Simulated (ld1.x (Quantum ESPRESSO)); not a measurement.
**Mercury: generating and testing an ultrasoft potential**

Do these settings give a usable potential? It is generated, then checked for transferability, scattering, ghosts and hardness.

Method: ld1.x (Quantum ESPRESSO) 7.5, LDA (PW92), scalar-relativistic.

**1. Starting point**

The settings as typed:

- element: mercury (Hg, Z = 80)
- type: ultrasoft
- frozen core: [Kr] 4d10 4f14
- valence charge: 20
- reference configuration: 5s2 5p6 5d10 6s2 6p0
- partial waves: 5s (bound): rcut 1.25, rcutus 1.45 bohr; 6s (bound): rcut 1.25, rcutus 1.45 bohr; 5p (bound): rcut 1.60, rcutus 1.90 bohr; 6p (bound, empty): rcut 1.60, rcutus 1.90 bohr; 5d (bound): rcut 2.20, rcutus 2.50 bohr; 5d channel at -0.4 Ry: rcut 2.20, rcutus 2.50 bohr; 5f channel at 0.4 Ry: rcut 2.40, rcutus 2.55 bohr; 5f channel at 2.35 Ry: rcut 2.40, rcutus 2.55 bohr
- local potential: all-electron potential smoothed inside 1.35 bohr (lloc = -2)
- core correction: not asked for
- augmentation charge: PSQ, inside the norm-conserving radii

The nodes and maxima of the atom's own shells, from an earlier all-electron run, set the scale for the radii.

All-electron outer shells of the reference configuration (LDA (PW92), scalar-relativistic, ld1.x):

| shell | level (eV) | outermost node (bohr) | outermost maximum (bohr) |
| --- | --- | --- | --- |
| 4d | -348.68 | 0.20 | 0.40 |
| 5s | -118.56 | 0.47 | 0.82 |
| 4f | -96.33 | – | 0.37 |
| 5p | -66.76 | 0.51 | 0.92 |
| 5d | -10.07 | 0.55 | 1.17 |
| 6s | -7.13 | 1.08 | 2.21 |
| 6p | -1.18 | 1.27 | 3.26 |

**2. Generating the potential**

Hg.in

```
 &input
   title='Hg', zed=80., rel=1, dft='PW', iswitch=3,
   config='[Xe] 4f14 5d10 5f-2 6s2 6p0',
   nld=4, rlderiv=2.75, eminld=-11.0, emaxld=5.0, deld=0.04
 /
 &inputp
   pseudotype=3, tm=.true., lloc=-2, rcloc=1.35,
   nlcc=.false.,
   which_augfun='PSQ', rmatch_augfun_nc=.true.,
   file_pseudopw='Hg.UPF', file_wfcaegen='ae.wfc', file_wfcncgen='nc.wfc', file_beta='beta', file_chi='chi', file_wfcusgen='us.wfc'
 /
8
5S  1  0   2.00   0.00  1.25  1.45  0.0
6S  2  0   2.00   0.00  1.25  1.45  0.0
5P  2  1   6.00   0.00  1.60  1.90  0.0
6P  3  1   0.00   0.00  1.60  1.90  0.0
5D  3  2  10.00   0.00  2.20  2.50  0.0
5D  3  2   0.00  -0.40  2.20  2.50  0.0
5F  4  3  -2.00   0.40  2.40  2.55  0.0
5F  4  3  -2.00   2.35  2.40  2.55  0.0
 &test
   configts(1)='5s2 5p6 5d10 6s2 6p0'
 /
```

Run with:

```bash
$ ld1.x < Hg.in > Hg.out
```

What the program wrote to Hg.out (without the banner and most projector matrices):

```text
     Program LD1 v.7.5
     --------------------------- All-electron run ----------------------------

     Hg
     scalar relativistic calculation

     atomic number is 80.00
     dft =PW   lsd =0 sic =0 latt =0  beta=0.20 tr2=1.0E-14
     Exchange-correlation= PW
                           (   1   4   0   0   0   0   0)
     mesh =1279 r(mesh) =  98.78773 a.u. xmin = -7.00 dx = 0.01250
     1 Ry =  13.60569312 eV, c = 137.03599908

     n l     nl                  e(Ry)          e(Ha)          e(eV)
     1 0     1S 1( 2.00)     -6109.3419     -3054.6709    -83121.8307
     2 0     2S 1( 2.00)     -1082.8636      -541.4318    -14733.1098
     2 1     2P 1( 6.00)      -934.0125      -467.0063    -12707.8875
     3 0     3S 1( 2.00)      -256.9416      -128.4708     -3495.8682
     3 1     3P 1( 6.00)      -213.9488      -106.9744     -2910.9215
     4 0     4S 1( 2.00)       -56.4431       -28.2215      -767.9468
     4 1     4P 1( 6.00)       -42.3458       -21.1729      -576.1441
     3 2     3D 1(10.00)      -168.6771       -84.3386     -2294.9695
     5 0     5S 1( 2.00)        -8.7139        -4.3570      -118.5589
     5 1     5P 1( 6.00)        -4.9068        -2.4534       -66.7605
     4 2     4D 1(10.00)       -25.6277       -12.8139      -348.6826
     4 3     4F 1(14.00)        -7.0798        -3.5399       -96.3250
     5 2     5D 1(10.00)        -0.7401        -0.3700       -10.0691
     6 0     6S 1( 2.00)        -0.5239        -0.2620        -7.1283
     6 1     6P 1( 0.00)        -0.0870        -0.0435        -1.1835

     final scf error:  6.2E-15 reached in  37 iterations

     Etot =  -39223.948284 Ry,  -19611.974142 Ha, -533669.003419 eV

     Ekin =   44033.233741 Ry,   22016.616871 Ha,  599102.665495 eV
     Encl =  -97747.019435 Ry,  -48873.509717 Ha,-1329915.950119 eV
     Eh   =   15209.060212 Ry,    7604.530106 Ha,  206929.805929 eV
     Exc  =    -719.222802 Ry,    -359.611401 Ha,   -9785.524725 eV

     normalization and overlap integrals

     s(1S/1S) =  1.000000  <r> =   0.0166  <r2> =    0.0004  r(max) =   0.0102
     s(2S/2S) =  1.000000  <r> =   0.0700  <r2> =    0.0058  r(max) =   0.0589
     s(2P/2P) =  1.000000  <r> =   0.0633  <r2> =    0.0049  r(max) =   0.0488
     s(3S/3S) =  1.000000  <r> =   0.1808  <r2> =    0.0374  r(max) =   0.1662
     s(3P/3P) =  1.000000  <r> =   0.1822  <r2> =    0.0385  r(max) =   0.1662
     s(4S/4S) =  1.000000  <r> =   0.3995  <r2> =    0.1801  r(max) =   0.3746
     s(4P/4P) =  1.000000  <r> =   0.4258  <r2> =    0.2060  r(max) =   0.3938
     s(3D/3D) =  1.000000  <r> =   0.1651  <r2> =    0.0319  r(max) =   0.1361
     s(5S/5S) =  1.000000  <r> =   0.9003  <r2> =    0.9094  r(max) =   0.8232
     s(5P/5P) =  1.000000  <r> =   1.0386  <r2> =    1.2205  r(max) =   0.9212
     s(4D/4D) =  1.000000  <r> =   0.4492  <r2> =    0.2331  r(max) =   0.4037
     s(4F/4F) =  1.000000  <r> =   0.4826  <r2> =    0.2811  r(max) =   0.3653
     s(5D/5D) =  1.000000  <r> =   1.5013  <r2> =    2.6962  r(max) =   1.1682
     s(6S/6S) =  1.000000  <r> =   2.6781  <r2> =    8.2411  r(max) =   2.2100
     s(6P/6P) =  1.000000  <r> =   4.3611  <r2> =   22.8725  r(max) =   3.2559

     ------------------------ End of All-electron run ------------------------

     --------------------- Generating US pseudopotential ---------------------

      Generating local potential from pseudized AE potential:
      Matching radius rcloc =   1.3500
      Enforcing V''(0)=0 (lloc=-2)

      Local pseudo, rcloc= 1.340 Estimated cut-off energy=    17.96 Ry
      Wfc-us  5S rcutus= 1.445  Estimated cut-off energy=    26.71 Ry
      Wfc-us  6S rcutus= 1.445  Estimated cut-off energy=    53.48 Ry
      Wfc-us  5P rcutus= 1.902  Estimated cut-off energy=    24.44 Ry
      Wfc-us  6P rcutus= 1.902  Estimated cut-off energy=    45.51 Ry
      Wfc-us  5D rcutus= 2.504  Estimated cut-off energy=    19.15 Ry
      Wfc-us  5D rcutus= 2.504  Estimated cut-off energy=    26.67 Ry
      Wfc-us  5F rcutus= 2.568  Estimated cut-off energy=    21.43 Ry
      Wfc-us  5F rcutus= 2.568  Estimated cut-off energy=    24.38 Ry

     Q pseudized with Bessel functions
     Expected ecutrho=     285.3671 due to l1=  0   l2=  3

     ------------------- End of pseudopotential generation -------------------

     [... the all-electron block is printed once more ...]


     Computing logarithmic derivative in   2.75039
     Computing logarithmic derivative in   2.75039
     Computing the partial wave expansion
     R is outside the sphere for l=    0 j= 0.00
     R is outside the sphere for l=    0 j= 0.00
     R is outside the sphere for l=    1 j= 0.00
     R is outside the sphere for l=    1 j= 0.00
     R is outside the sphere for l=    2 j= 0.00
     R is outside the sphere for l=    2 j= 0.00
     R is outside the sphere for l=    3 j= 0.00
     R is outside the sphere for l=    3 j= 0.00

     ---------------------- Testing the pseudopotential ----------------------

     Hg
     scalar relativistic calculation

     atomic number is 80.00   valence charge is 20.00
     dft =PW   lsd =0 sic =0 latt =0  beta=0.20 tr2=1.0E-14
     mesh =1279 r(mesh) =  98.78773 xmin = -7.00 dx = 0.01250

     n l     nl             e AE (Ry)        e PS (Ry)    De AE-PS (Ry)
     1 0     5S   1( 2.00)       -8.71392       -8.71389       -0.00003
     2 1     5P   1( 6.00)       -4.90681       -4.90679       -0.00002
     3 2     5D   1(10.00)       -0.74006       -0.74005       -0.00001
     2 0     6S   1( 2.00)       -0.52392       -0.52391       -0.00001
     3 1     6P   1( 0.00)       -0.08699       -0.08699       -0.00000

     eps = 1.1E-16  iter =  6

     Etot =  -39223.948284 Ry,  -19611.974142 Ha, -533669.003419 eV
     Etotps =  -316.542336 Ry,    -158.271168 Ha,   -4306.777890 eV

     Ekin =      51.568697 Ry,      25.784349 Ha,     701.627866 eV
     Encl =    -656.428274 Ry,    -328.214137 Ha,   -8931.161655 eV
     Ehrt =     269.846806 Ry,     134.923403 Ha,    3671.452833 eV
     Ecxc =     -27.505551 Ry,     -13.752775 Ha,    -374.232086 eV
     Epseu=      45.975986 Ry,      22.987993 Ha,     625.535151 eV

     ---------------------- End of pseudopotential test ----------------------
```

Run time: 3.5 s. Hardware: 1 thread of Neoverse-V1, shared host. This counts the later configuration tests of the new file too.

Partial waves on a coarse radial grid (AE all-electron, PS pseudo):

```csv
r (bohr),6s AE,6s PS,6p AE,6p PS
0.128,-0.1459,-0.2813,0.0823,0.0445
0.255,0.1495,-0.5075,-0.0732,0.1638
0.382,0.1470,-0.6423,-0.1034,0.3239
0.510,-0.1141,-0.6696,0.0177,0.4810
0.638,-0.2944,-0.5969,0.1347,0.5902
0.765,-0.3171,-0.4530,0.1898,0.6229
0.893,-0.2239,-0.2703,0.1857,0.5728
1.020,-0.0739,-0.0823,0.1414,0.4551
1.148,0.0918,0.0938,0.0746,0.2970
1.275,0.2458,0.2472,-0.0002,0.1333
1.402,0.3775,0.3775,-0.0752,-0.0113
1.530,0.4841,0.4841,-0.1465,-0.1249
1.658,0.5650,0.5650,-0.2111,-0.2072
1.785,0.6222,0.6222,-0.2676,-0.2675
1.912,0.6599,0.6599,-0.3165,-0.3165
2.040,0.6815,0.6815,-0.3586,-0.3586
2.168,0.6898,0.6898,-0.3940,-0.3940
2.295,0.6876,0.6876,-0.4230,-0.4230
2.422,0.6772,0.6772,-0.4467,-0.4467
2.550,0.6605,0.6605,-0.4657,-0.4657
2.678,0.6391,0.6391,-0.4805,-0.4805
2.805,0.6146,0.6146,-0.4914,-0.4914
2.932,0.5877,0.5877,-0.4991,-0.4991
3.060,0.5593,0.5593,-0.5040,-0.5040
3.188,0.5300,0.5300,-0.5063,-0.5063
3.315,0.5008,0.5008,-0.5064,-0.5064
```

(Continued in part 2 of 2.)
